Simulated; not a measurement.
# Ir2Rh: one candidate of a structure search, part 3 of 3

Where does this trial cell of Ir2Rh go when cell and atoms are let free?

DFT PBE, scalar-relativistic, plane waves, PAW.

### Step 4. Spin check on a coarse mesh

input.yaml

```yaml
crystal:
  lattice:
    - [2.7587804733, 0.0, 0.0]
    - [-1.3793902367, 2.3891739734, 0.0]
    - [0.0, 0.0, 13.1315366772]
  atoms:
    - { symbol: Ir, position: [0.3333333333, 0.6666666667, 0.0], spin: 1.0 }
    - { symbol: Ir, position: [0.3333333333, 0.6666666667, 0.3335171127], spin: 1.0 }
    - { symbol: Ir, position: [0.3333333333, 0.6666666667, 0.6664828873], spin: 1.0 }
    - { symbol: Ir, position: [0.6666666667, 0.3333333333, 0.5], spin: 1.0 }
    - { symbol: Rh, position: [0.6666666667, 0.3333333333, 0.1660483152], spin: 1.0 }
    - { symbol: Rh, position: [0.6666666667, 0.3333333333, 0.8339516848], spin: 1.0 }
basis:
  ecutwfc: 420
kpoints:
  mp_grid: { grid: [6, 6, 2] }
hamiltonian:
  xc: pbe
scf:
  occupations: { method: gaussian, width: 0.1 }
  lower_state_search: "off"
output:
  forces: true
  stress: true
  eigenvalues: true
  populations: true
magnetization:
  spin_polarized: true
```

Command:

```sh
$ dft run input.yaml --threads 1 --pin off --max-ram 2560MiB --backend cpu --events-out ev --progress --plain --runs-dir out
```

Output, shortened:

```text
[...]
SCF converged after 20 iterations
Magnetization: -0.0000 μB (51.0000 up, 51.0000 down)
Absolute magnetization: 0.0000 μB (∫|ρ↑−ρ↓|, with the PAW one-centre terms)
Spin contamination: 0.0000 ħ² per cell (⟨S²⟩ above its minimum at these occupations)
[...]
        0.000000       0.000000      -0.093282
  P = ⅓ Tr σ = -0.0544 GPa (-0.544 kbar)
--- Band table (eV; the first three rows and the last of 28) ---
[...]
--- Löwdin populations: 6 sites ---
  site symbol       q [e]    m [muB]
     0     Ir     16.7557     0.0000
     1     Ir     16.7864    -0.0000
     2     Ir     16.7864    -0.0000
     3     Ir     16.7870     0.0000
     4     Rh     16.9635    -0.0000
     5     Rh     16.9635    -0.0000
  spilling = 0.009388 (of n_electrons = 102.000000)
```

Wall time 35 s (1 thread of AMD EPYC 7R43 (Zen 3), shared host); peak memory 0.46 GiB.

By site:

```tsv
atom	Löwdin electrons
Ir1	16.76
Ir2	16.79
Ir3	16.79
Ir4	16.79
Rh5	16.96
Rh6	16.96
```

The Löwdin counts miss 0.96 of the 102 electrons, which the atomic orbitals do not span, so they are no charges.

The same cell is solved with trial moments on Ir and Rh. The largest site moment that stays is 0.00 μB and the cell's total 0.00 μB. The workflow keeps spin only above 0.25 μB on a site, so the next run goes without spin.

### Step 5. Full relaxation

The end of the coarse run is made exact in the group found at a tolerance of 0.06 Å and reduced to its primitive cell.

input.yaml

```yaml
crystal:
  lattice:
    - [2.7587804733, 0.0, 0.0]
    - [-1.3793902367, 2.3891739734, 0.0]
    - [0.0, 0.0, 13.1315366772]
  atoms:
    - { symbol: Ir, position: [0.3333333333, 0.6666666667, 0.0] }
    - { symbol: Ir, position: [0.3333333333, 0.6666666667, 0.3335171127] }
    - { symbol: Ir, position: [0.3333333333, 0.6666666667, 0.6664828873] }
    - { symbol: Ir, position: [0.6666666667, 0.3333333333, 0.5] }
    - { symbol: Rh, position: [0.6666666667, 0.3333333333, 0.1660483152] }
    - { symbol: Rh, position: [0.6666666667, 0.3333333333, 0.8339516848] }
basis:
  ecutwfc: 420
kpoints:
  mp_grid: { grid: [18, 18, 4] }
hamiltonian:
  xc: pbe
scf:
  occupations: { method: gaussian, width: 0.1 }
output:
  forces: true
  stress: true
  eigenvalues: true
relax:
  adjacent_minimum: "off"
  f_tol: 0.01
  max_steps: 80
  cell: { stress_tol: 0.05 }
```

Command:

```sh
$ dft run input.yaml --threads 1 --pin off --max-ram 2560MiB --backend cpu --events-out ev --progress --plain --runs-dir out
```

Output:

```text
Warning: RAYON_NUM_THREADS=1 ignored (pool sized by the plan → 1); use --threads N
Engine: dft, x86_64-unknown-linux-gnu
Pseudopotentials: kind: paw
Pseudopotential: Ir, paw, valence charge 17, recommended cutoff 420 eV (normal), Ir.paw
Pseudopotential: Rh, paw, valence charge 17, recommended cutoff 420 eV (normal), Rh.paw
Functional definition: PBE
  parameter kappa = 0.804
  parameter beta = 0.06672455060314922
  exchange = pbe_x(kappa = kappa, mu = beta*pi^2/3)
  correlation = pbe_c(beta = beta)
Crystal: 6 atoms, lattice volume = 86.553 Å³
Basis set: ecut = 420 eV, 1681 PW (Γ), exchange–correlation on 40×40×180 points (8 copies of the dense FFT grid, shifted against one another)
Bands: 62, of which v1, the nominal top of the filled ones, is band 51 counted from 1 (50 counted from 0)
Symmetry: 12 space group operations
Space group: P-6m2 (ITA 187), of the structure as read, at distance tolerance 4.4e-5 Å
k-points: 111 of 1296 (time reversal used)
Non-local potential: Ir, projectors of the file, l = 0: 3, l = 1: 2, l = 2: 2, l = 3: 1
Non-local potential: Rh, projectors of the file, l = 0: 3, l = 1: 2, l = 2: 2, l = 3: 1
PAW form: soft (Blöchl's): semilocal exchange-correlation on the pseudo side does not see the compensation charge
PAW one-centre angular grid: Ir, 590 points (default); XC on 64 Gauss nodes
PAW one-centre angular grid: Rh, 590 points (default); XC on 64 Gauss nodes
Initial density: superposition of atomic densities (neutral atoms: chi_scale 0, normalization atom), corrected by the library's trained network
Initial wavefunctions: pseudopotential atomic-orbital guess
Functional: x = pbe(κ = 0.804, μ = 0.2195149727645171), c = pbe(β = 0.06672455060314922)
SCF iter   1: F=—  HF=-60546.747222 eV  |F-HF|=—  |Δ(HF+E_count)|=         —  Δρ=1.00e-2  dr2=2.78e-1  ethr=1.77e-3  ⟨swp⟩=5.6  Hψ=22358  notcnv=0  defer=39
preconditioner: auto → Kerker (q_TF=auto, 2.804 Å⁻¹)  [metal: Δε(μ)=0.000 eV  Ē_g=7.013 eV  σ=0.100 eV  W_gap=0.00  n_scr=40 (ndim 8)  ℏωp=29.3 eV  f_vac=0.000  D(μ)=7.89/eV (n_scr^D=94)]
SCF iter   2: F=—  HF=-60546.753658 eV  |F-HF|=—  |Δ(HF+E_count)|=   6.44e-3  Δρ=5.51e-3  dr2=9.54e-2  ethr=2.72e-4  ⟨swp⟩=1.0  Hψ=7992  notcnv=0  defer=39
SCF iter   3: F=—  HF=-60546.755711 eV  |F-HF|=—  |Δ(HF+E_count)|=   2.05e-3  Δρ=6.59e-4  dr2=3.18e-3  ethr=9.35e-5  ⟨swp⟩=1.0  Hψ=6612  notcnv=0  defer=39
SCF iter   4: F=—  HF=-60546.755629 eV  |F-HF|=—  |Δ(HF+E_count)|=   8.16e-5  Δρ=2.23e-4  dr2=3.08e-4  ethr=3.12e-6  ⟨swp⟩=1.0  Hψ=6612  notcnv=0  defer=39
SCF iter   5: F=—  HF=-60546.755619 eV  |F-HF|=—  |Δ(HF+E_count)|=   1.02e-5  Δρ=7.44e-5  dr2=3.88e-5  ethr=3.02e-7  ⟨swp⟩=1.0  Hψ=6615  notcnv=0  defer=39
SCF iter   6: F=—  HF=-60546.755577 eV  |F-HF|=—  |Δ(HF+E_count)|=   4.12e-5  Δρ=2.05e-5  dr2=4.63e-7  ethr=3.80e-8  ⟨swp⟩=1.0  Hψ=6615  notcnv=0  defer=39
SCF iter   7: F=-60546.755578 eV  HF=-60546.755578 eV  |F-HF|=3.18e-8  |Δ(HF+E_count)|=   7.36e-8  Δρ=8.55e-6  dr2=4.46e-8  ethr=9.80e-11  ⟨swp⟩=7.9  Hψ=24617  notcnv=0
SCF 1 converged in 7 iterations: F = -60546.755578 eV  dr2 = 4.46e-8
relax step   1: F+E_penalty+E_count = -60546.75557754 eV  Δ(F+E_penalty+E_count) = +0.000e0 eV  max|allowed force component| = 1.233e-1 eV/Å  Δτ_max = 0.0000 Å  P = -0.348 GPa  Ω = 86.553 Å³  (7 SCF iters, dr2 threshold 1.00e-7 eV, accepted)
Crystal: 6 atoms, lattice volume = 85.995 Å³
Basis set: ecut = 420 eV, 1707 PW (Γ), exchange–correlation on 40×40×180 points (8 copies of the dense FFT grid, shifted against one another)
Initial density: handed on by an earlier stage of this run
Initial wavefunctions: those handed on with the density
iter 1 solved again at ethr=9.76e-5 eV; its pass at ethr=3.10e-3 eV (dr2=9.96e-2 eV) is discarded
SCF iter   1: F=—  HF=-60546.766883 eV  |F-HF|=—  |Δ(HF+E_count)|=         —  Δρ=5.84e-3  dr2=1.00e-1  ethr=9.76e-5  ⟨swp⟩=1.1  Hψ=28774  notcnv=0
preconditioner: auto → Kerker (q_TF=auto, 2.807 Å⁻¹)  [metal: Δε(μ)=0.001 eV  Ē_g=7.045 eV  σ=0.100 eV  W_gap=0.01  n_scr=28 (ndim 8)  ℏωp=29.4 eV  f_vac=0.000  D(μ)=6.99/eV (n_scr^D=82)]
SCF iter   2: F=—  HF=-60546.765358 eV  |F-HF|=—  |Δ(HF+E_count)|=   1.52e-3  Δρ=2.82e-3  dr2=3.06e-2  ethr=9.76e-5  ⟨swp⟩=1.0  Hψ=6882  notcnv=0
SCF iter   3: F=—  HF=-60546.764687 eV  |F-HF|=—  |Δ(HF+E_count)|=   6.71e-4  Δρ=4.04e-4  dr2=1.25e-3  ethr=3.00e-5  ⟨swp⟩=1.0  Hψ=6882  notcnv=0
SCF iter   4: F=—  HF=-60546.764639 eV  |F-HF|=—  |Δ(HF+E_count)|=   4.85e-5  Δρ=1.27e-4  dr2=9.59e-5  ethr=1.22e-6  ⟨swp⟩=1.0  Hψ=6882  notcnv=0
SCF iter   5: F=—  HF=-60546.764577 eV  |F-HF|=—  |Δ(HF+E_count)|=   6.13e-5  Δρ=3.51e-5  dr2=7.12e-6  ethr=9.40e-8  ⟨swp⟩=1.0  Hψ=6882  notcnv=0
SCF iter   6: F=-60546.764577 eV  HF=-60546.764577 eV  |F-HF|=3.23e-7  |Δ(HF+E_count)|=   9.59e-8  Δρ=1.03e-5  dr2=3.69e-7  ethr=5.88e-10  ⟨swp⟩=3.5  Hψ=22633  notcnv=0
SCF 2 converged in 6 iterations: F = -60546.764577 eV  dr2 = 3.69e-7
relax step   2: F+E_penalty+E_count = -60546.76457705 eV  Δ(F+E_penalty+E_count) = -9.000e-3 eV  max|allowed force component| = 1.402e-1 eV/Å  Δτ_max = 0.0174 Å  P = +1.373 GPa  Ω = 85.995 Å³  energy of the carried Pulay correction = +3.160e-4 eV  (6 SCF iters, dr2 threshold 6.00e-7 eV, accepted)
Crystal: 6 atoms, lattice volume = 86.548 Å³
Basis set: ecut = 420 eV, 1695 PW (Γ), exchange–correlation on 40×40×180 points (8 copies of the dense FFT grid, shifted against one another)
iter 1 solved again at ethr=4.65e-5 eV; its pass at ethr=3.10e-3 eV (dr2=4.74e-2 eV) is discarded
SCF iter   1: F=—  HF=-60546.780984 eV  |F-HF|=—  |Δ(HF+E_count)|=         —  Δρ=3.12e-3  dr2=4.62e-2  ethr=4.65e-5  ⟨swp⟩=1.2  Hψ=26969  notcnv=0
preconditioner: auto → Kerker (q_TF=auto, 2.804 Å⁻¹)  [metal: Δε(μ)=0.002 eV  Ē_g=6.999 eV  σ=0.100 eV  W_gap=0.01  n_scr=28 (ndim 8)  ℏωp=29.3 eV  f_vac=0.000  D(μ)=7.17/eV (n_scr^D=82)]
SCF iter   2: F=—  HF=-60546.780308 eV  |F-HF|=—  |Δ(HF+E_count)|=   6.76e-4  Δρ=1.48e-3  dr2=1.39e-2  ethr=4.53e-5  ⟨swp⟩=1.0  Hψ=6882  notcnv=0
SCF iter   3: F=—  HF=-60546.780055 eV  |F-HF|=—  |Δ(HF+E_count)|=   2.53e-4  Δρ=2.25e-4  dr2=6.22e-4  ethr=1.36e-5  ⟨swp⟩=1.0  Hψ=6882  notcnv=0
SCF iter   4: F=—  HF=-60546.780035 eV  |F-HF|=—  |Δ(HF+E_count)|=   1.97e-5  Δρ=7.02e-5  dr2=2.95e-5  ethr=6.10e-7  ⟨swp⟩=1.0  Hψ=6882  notcnv=0
SCF iter   5: F=—  HF=-60546.779972 eV  |F-HF|=—  |Δ(HF+E_count)|=   6.34e-5  Δρ=2.59e-5  dr2=4.72e-6  ethr=2.89e-8  ⟨swp⟩=1.0  Hψ=6884  notcnv=0
SCF iter   6: F=-60546.779971 eV  HF=-60546.779972 eV  |F-HF|=1.43e-7  |Δ(HF+E_count)|=   1.45e-7  Δρ=6.71e-6  dr2=1.65e-7  ethr=5.88e-10  ⟨swp⟩=3.1  Hψ=21613  notcnv=0
the search or the solves at the SCF's close seem to have found levels that the self-consistency loop had missed (the run counts 1). By its estimate they hold under 1e-12 electrons; where the run keeps them, the occupations were computed again with them
SCF 3 converged in 6 iterations: F = -60546.779971 eV  dr2 = 1.65e-7
relax step   3: F+E_penalty+E_count = -60546.77997142 eV  Δ(F+E_penalty+E_count) = -1.539e-2 eV  max|allowed force component| = 7.337e-3 eV/Å  Δτ_max = 0.0112 Å  P = -0.616 GPa  Ω = 86.548 Å³  energy of the carried Pulay correction = +2.500e-6 eV  (6 SCF iters, dr2 threshold 6.00e-7 eV, accepted)
[... 11 lines left out ...]
relax step   4: F+E_penalty+E_count = -60546.78033653 eV  Δ(F+E_penalty+E_count) = -3.651e-4 eV  max|allowed force component| = 7.090e-3 eV/Å  Δτ_max = 0.0018 Å  P = +0.295 GPa  Ω = 86.295 Å³  energy of the carried Pulay correction = +1.460e-4 eV  (6 SCF iters, dr2 threshold 6.00e-7 eV, accepted)
[... 12 lines left out ...]
relax step   5: F+E_penalty+E_count = -60546.78041010 eV  Δ(F+E_penalty+E_count) = -7.358e-5 eV  max|allowed force component| = 8.261e-4 eV/Å  Δτ_max = 0.0007 Å  P = -0.004 GPa  Ω = 86.377 Å³  energy of the carried Pulay correction = +9.928e-5 eV  (6 SCF iters, dr2 threshold 5.79e-7 eV, accepted)
Initial wavefunctions: pseudopotential atomic-orbital guess (no wavefunctions were taken with the density)
iter 1 solved again at ethr=6.12e-8 eV; its pass at ethr=3.10e-3 eV (dr2=6.25e-5 eV) is discarded
SCF iter   1: F=—  HF=-60546.780276 eV  |F-HF|=—  |Δ(HF+E_count)|=         —  Δρ=2.32e-4  dr2=1.16e-6  ethr=6.12e-8  ⟨swp⟩=3.2  Hψ=38517  notcnv=0
preconditioner: auto → Kerker (q_TF=auto, 2.805 Å⁻¹)  [metal: Δε(μ)=0.003 eV  Ē_g=7.019 eV  σ=0.100 eV  W_gap=0.02  n_scr=28 (ndim 8)  ℏωp=29.4 eV  f_vac=0.000  D(μ)=7.14/eV (n_scr^D=82)]
SCF iter   2: F=—  HF=-60546.780278 eV  |F-HF|=—  |Δ(HF+E_count)|=   2.02e-6  Δρ=1.18e-4  dr2=2.89e-7  ethr=1.14e-9  ⟨swp⟩=2.0  Hψ=7580  notcnv=0
SCF iter   3: F=—  HF=-60546.780302 eV  |F-HF|=—  |Δ(HF+E_count)|=   2.35e-5  Δρ=3.70e-6  dr2=1.86e-9  ethr=2.83e-10  ⟨swp⟩=1.0  Hψ=6882  notcnv=0
SCF iter   4: F=—  HF=-60546.780302 eV  |F-HF|=—  |Δ(HF+E_count)|=   1.51e-8  Δρ=6.14e-7  dr2=1.04e-10  ethr=1.82e-12  ⟨swp⟩=2.0  Hψ=10838  notcnv=0
iter 5 did not close the SCF: its close was put off for the readings that it lacked (scf_convergence_deferred on its scf_iter line)
SCF iter   5: F=-60546.780302 eV  HF=-60546.780302 eV  |F-HF|=2.91e-11  |Δ(HF+E_count)|=  2.18e-11  Δρ=9.71e-8  dr2=2.78e-11  ethr=1.00e-12  ⟨swp⟩=1.0  Hψ=6882  notcnv=0
iter 6 did not close the SCF: its close was put off for the readings that it lacked (scf_convergence_deferred on its scf_iter line)
SCF iter   6: F=-60546.780302 eV  HF=-60546.780302 eV  |F-HF|=0.00e0  |Δ(HF+E_count)|=    0.00e0  Δρ=3.70e-8  dr2=3.78e-12  ethr=1.00e-12  ⟨swp⟩=1.0  Hψ=6882  notcnv=0
iter 7 did not close the SCF: its close was put off for the readings that it lacked (scf_convergence_deferred on its scf_iter line)
SCF iter   7: F=-60546.780302 eV  HF=-60546.780302 eV  |F-HF|=2.18e-11  |Δ(HF+E_count)|=  1.46e-11  Δρ=1.36e-8  dr2=1.21e-12  ethr=1.00e-12  ⟨swp⟩=1.0  Hψ=6882  notcnv=0
iter 8 did not close the SCF: its close was put off for the readings that it lacked (scf_convergence_deferred on its scf_iter line)
SCF iter   8: F=-60546.780302 eV  HF=-60546.780302 eV  |F-HF|=1.46e-11  |Δ(HF+E_count)|=  1.46e-11  Δρ=8.41e-9  dr2=5.47e-14  ethr=1.00e-12  ⟨swp⟩=1.0  Hψ=6882  notcnv=0
SCF iter   9: F=-60546.780302 eV  HF=-60546.780302 eV  |F-HF|=7.28e-12  |Δ(HF+E_count)|=  7.28e-12  Δρ=7.91e-10  dr2=7.08e-16  ethr=1.00e-12  ⟨swp⟩=1.0  Hψ=14208  notcnv=0
SCF 6 converged in 9 iterations: F = -60546.780302 eV  dr2 = 7.08e-16
relax step   6: F+E_penalty+E_count = -60546.78030161 eV  Δ(F+E_penalty+E_count) = +1.085e-4 eV  max|allowed force component| = 8.141e-4 eV/Å  Δτ_max = 0.0000 Å  P = -0.003 GPa  Ω = 86.377 Å³  stress off target by 7.41e-3 GPa  SCF on the basis re-selected at this cell (its energy is not comparable with the rows above)  (9 SCF iters)
basis re-selected at this cell: Δ(F+E_penalty+E_count) = +1.085e-4 eV, ΔP = +0.000 GPa vs the last step (what re-selecting the basis moved, of the pressure what is left beyond the Pulay correction that the steps carried, after the strain that the cell walked since its last selection, with what the two solves' SCF thresholds leave and, on support functions, any second-order correction that the steps lacked; it is no measure of the basis error at this ecutwfc). This SCF's stress stands 7.41e-3 GPa from its target on what of the cell is left free (relax.cell.stress_tol is 5.00e-2 GPa) and its largest allowed force component is 8.14e-4 eV/Å (relax.f_tol is 1.00e-2 eV/Å): within both
SCF converged after 9 iterations
Free energy (F): -60546.780302 eV
Harris-Foulkes:  -60546.780302 eV  (|F-HF|=7.28e-12)
Internal energy: -60546.744622 eV  (E = F + TS)
E sigma→0 (E₀):  -60546.762462 eV
Entropy (-TS):   -0.035680 eV (-5.947 meV/atom)
Fermi energy:    23.976938 eV
--- Per-component energies (eV) ---
  E_band       = -569.679115
  E_kinetic    = 3634.884686
  E_local      = -7577.494131  (includes V_loc(G=0)·N_el)
  E_nonlocal   = 999.515343
  E_hartree    = 2799.268462
  E_xc         = -1514.484651
  E_vxc        = -1755.946445  (∫ρ·V_xc dr)
  E_paw        = -44067.093398  (= ΣΔE_a)
  E_vpaw       = -1469.177465  (= ΣTr[D̂ρ^β])
  E_aug_tail   = 0.001973  (compensation charges beyond the density's cutoff)
  E_ewald      = -14821.342906
  E_smearing   = -0.035680  (= −TS)
  E_closure    = 0.000000  (closes the sum)
  Σ components = -60546.780302   (vs F -60546.780302, Δ=0.00e0)
--- Forces (eV/Å), atoms counted from 1 ---
  atom   1  Ir     0.00000000     0.00000000     0.00000000
  atom   2  Ir     0.00000000     0.00000000     0.00081407
  atom   3  Ir     0.00000000     0.00000000    -0.00081407
  atom   4  Ir    -0.00000000    -0.00000000     0.00000000
  atom   5  Rh     0.00000000    -0.00000000    -0.00035745
  atom   6  Rh     0.00000000    -0.00000000     0.00035745
  max |Σ_I F_I| component: 5.55e-17 eV/Å
--- Stress (GPa, compression-positive) ---
       -0.001217       0.000000       0.000000
        0.000000      -0.001217       0.000000
        0.000000       0.000000      -0.007409
  P = ⅓ Tr σ = -0.0033 GPa (-0.033 kbar)
--- Band table (eV; the first three rows and the last of 111) ---
  k-point 0: bands = ["-68.9483", "-68.8153", "-68.8116", "-68.7587", "-54.9568", "-54.9567", "-26.0682", "-25.7175", "-25.6627", "-25.5363", "-25.5363", "-25.5149", "-25.4052", "-25.4052", "-25.3939", "-25.3939", "-25.3417", "-25.3417", "-22.9002", "-22.8728", "-22.5629", "-22.5629", "-22.5623", "-22.5623", "13.5250", "14.8466", "14.9961", "16.0018", "17.3173", "17.5192", "19.8969", "20.1417", "20.1417", "20.1489", "20.2702", "20.2702", "20.4927", "20.4927", "20.5789", "20.6334", "20.6334", "20.9006", "20.9006", "21.0354", "21.0712", "21.2470", "21.2470", "21.8286", "21.8286", "22.8284", "22.8284", "22.8355", "22.8355", "23.7474", "23.9502", "23.9502", "24.0736", "24.0736", "24.2234", "24.2234", "31.4041", "35.6643"]
  k-point 1: bands = ["-68.9483", "-68.8153", "-68.8116", "-68.7587", "-54.9568", "-54.9567", "-26.0682", "-25.7191", "-25.6607", "-25.5363", "-25.5363", "-25.5154", "-25.4052", "-25.4052", "-25.3938", "-25.3938", "-25.3417", "-25.3417", "-22.9001", "-22.8729", "-22.5629", "-22.5629", "-22.5623", "-22.5623", "13.5458", "14.6186", "15.2555", "15.9696", "17.3180", "17.5119", "19.8947", "20.1225", "20.1510", "20.1510", "20.2729", "20.2729", "20.4808", "20.4808", "20.5211", "20.5655", "20.5997", "20.5997", "20.9477", "20.9477", "21.2197", "21.2197", "21.8495", "21.9198", "21.9198", "22.4796", "22.4796", "23.1760", "23.1760", "23.4601", "23.8187", "23.8187", "24.1315", "24.1315", "24.2278", "24.2278", "31.7948", "34.2264"]
  k-point 2: bands = ["-68.9483", "-68.8153", "-68.8116", "-68.7587", "-54.9568", "-54.9567", "-26.0681", "-25.7207", "-25.6587", "-25.5363", "-25.5363", "-25.5159", "-25.4052", "-25.4052", "-25.3938", "-25.3938", "-25.3417", "-25.3417", "-22.9001", "-22.8729", "-22.5629", "-22.5629", "-22.5623", "-22.5623", "13.5687", "14.4981", "15.4189", "15.9242", "17.3195", "17.5033", "19.9593", "19.9696", "20.1619", "20.1619", "20.2736", "20.2736", "20.4241", "20.4747", "20.4747", "20.5371", "20.5654", "20.5654", "20.9999", "20.9999", "21.1835", "21.1835", "22.1269", "22.1269", "22.1902", "22.1902", "22.5859", "22.8742", "23.3980", "23.3980", "23.6582", "23.6582", "24.1601", "24.1601", "24.2327", "24.2327", "32.6814", "32.9783"]
  k-point 110: bands = ["-68.9011", "-68.7718", "-68.7718", "-68.7152", "-54.8902", "-54.8902", "-25.9767", "-25.9467", "-25.9421", "-25.7932", "-25.7880", "-25.7486", "-25.7319", "-25.7242", "-25.6374", "-25.6273", "-25.5679", "-25.5575", "-22.8868", "-22.8864", "-22.8838", "-22.8774", "-22.8338", "-22.8250", "17.7122", "18.0464", "18.1739", "18.2145", "18.5115", "18.6867", "18.7970", "18.8674", "18.8907", "19.1303", "19.4089", "19.5609", "19.9660", "20.1556", "20.1675", "20.3038", "20.3781", "20.6875", "21.6188", "21.7858", "21.9429", "21.9813", "23.6386", "23.6551", "23.8776", "23.9521", "24.0678", "24.1150", "24.2158", "24.3165", "28.7342", "28.7891", "29.1064", "30.3778", "30.6278", "30.6535", "30.8429", "31.3223"]
--- Relaxed structure (5 steps of the walk, 5 accepted, 1 SCFs on fresh bases) ---
  F+E_penalty+E_count = -60546.78030161 eV   max|allowed force component| = 8.141e-4 eV/Å   (the final SCF, on the basis selected at the relaxed cell)
  cell:  # Å, volume = 86.3771 Å³
    - [2.7391580184653117, 2.866217927330227e-11, 0.0]
    - [-1.3695790092574782, 2.372180428956473, 0.0]
    - [0.0, 0.0, 13.293333124577728]
  atoms:
    - { symbol: Ir, position: [0.33333333333333337, 0.6666666666666666, -2.2017269298837014e-20] }
    - { symbol: Ir, position: [0.33333333333333337, 0.6666666666666666, 0.33296836309851113] }
    - { symbol: Ir, position: [0.33333333333333337, 0.6666666666666666, 0.6670316369014888] }
    - { symbol: Ir, position: [0.6666666666666665, 0.3333333333333332, 0.49999999999999994] }
    - { symbol: Rh, position: [0.6666666666666665, 0.3333333333333332, 0.16580207692051777] }
    - { symbol: Rh, position: [0.6666666666666665, 0.3333333333333332, 0.8341979230794822] }
```

It took 6.2 min on 1 thread of AMD EPYC 7R43 (Zen 3), shared host; peak memory 0.73 GiB.

Step by step:

```csv
step,energy from step 1 (eV/cell),largest force component (eV/Å),pressure (GPa),volume (Å³)
1,0.0000,0.1233,-0.35,86.55
2,-0.0090,0.1402,1.37,86.00
3,-0.0244,0.0073,-0.62,86.55
4,-0.0248,0.0071,0.29,86.29
5,-0.0248,0.0008,0.00,86.38
6,-0.0247,0.0008,0.00,86.38
```

Step 1 is the start. Step 6 repeats the geometry before it on a plane-wave basis chosen anew for that cell, so its energy need not be comparable with the rows above.

|  | before | after | change |
| --- | --- | --- | --- |
| a (Å) | 2.759 | 2.739 | -0.7 % |
| b (Å) | 2.759 | 2.739 | -0.7 % |
| c (Å) | 13.132 | 13.293 | +1.2 % |
| volume (Å³/atom) | 14.43 | 14.40 | -0.2 % |
| shortest distance (Å) | 2.700 | 2.713 | +0.5 % |
| space group (0.01 Å) | P-6m2 | P-6m2 | same |

Forces and stress were held to the start's 12 operations: a distortion of lower symmetry was not tested.

### Step 6. Summary of results

This closing draws on all 3 parts. Changes of volume or cell count from the first structure of part 1.

| quantity | value |
| --- | --- |
| symmetry at the end (tolerance 0.05 Å) | space group P-6m2 (No. 187) |
| conventional cell | a = 2.739 Å, b = 2.739 Å, c = 13.293 Å, α = 90.00°, β = 90.00°, γ = 120.00° |
| volume | 14.40 Å³/atom |
| energy over the elements | +0.04 eV/atom |
| gap on the mesh | none (metal) |

What this shows: The space group P-6m2 (No. 187) is kept, and the volume per atom grows by 2.8 % from the first guess. The formation energy of this structure is too near zero to say whether it is bound against the elements. No finished test with a distortion of lower symmetry is shown, so the end may be a saddle point. Spin-orbit coupling is left out for Ir. Other magnetic orders were not searched.
